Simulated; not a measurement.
Crystal: Sc2C.

```
Sc C
1.0
     3.25931    0.00000    0.00000
    -1.62965    2.82264    0.00000
     0.00000    0.00000    7.37830
Sc C
2 1
Direct
  0.00000 0.00000 0.73397
  0.00000 0.00000 0.26603
  0.00000 0.00000 0.00000
```

The cell was built by a generator and needn't be a form met in nature.

| Item | Value |
| --- | --- |
| Program | unnamed code |
| Task | single point |
| Functional | PBE |
| Potentials or basis | all-electron LAPW, scalar-relativistic |
| Cutoff | 354 eV (chosen from the basis error) |
| Basis error allowed | 0.001 eV/atom |
| k mesh | 9 × 9 × 4 |
| Occupations | fermi-dirac, width 0.05 eV |
| Spin | no spin polarisation |

On this cell: pressure 5.3 GPa; largest force 2.057 eV/Å; band gap on the k mesh none (metal or under the smearing width).

The same run follows on a disturbed copy (atoms moved at random, drawn with an rms of 0.05 Å):

```
CELL_PARAMETERS angstrom
3.25931 0.00000 0.00000
-1.62965 2.82264 0.00000
0.00000 0.00000 7.37830
ATOMIC_POSITIONS crystal
Sc 0.02129 0.01903 0.72799
Sc 0.00815 0.00740 0.26763
C 0.00084 0.98805 0.00501
```

Task: What changes?

Result: The energy (extrapolated to zero smearing) moves by -25.2 meV/atom; pressure 3.8 GPa; largest force 2.531 eV/Å; band gap on the k mesh none (metal or under the smearing width).

Forces on the atoms (eV/Å):
```
Sc   0.049  0.242 -0.801
Sc  -0.038  0.218  2.521
C   -0.011 -0.460 -1.719
```

Stress tensor (GPa, compression positive):
```
 1.22  0.00 -0.39
 0.00  1.26 -0.10
-0.39 -0.10  8.80
```

Cost: of two timed runs behind this (PBE single point; inputs of 3 atoms), the shorter took 12 s of wall time and the longer 1.8 min, on 2 threads of Arm Neoverse V1. Launch command: `dft run input.yaml --threads 2 --pin off --max-ram 6144MiB --backend cpu --events-out ev --progress --plain --runs-dir out`. The hosts were shared, so the times are rough. The program was a development build.
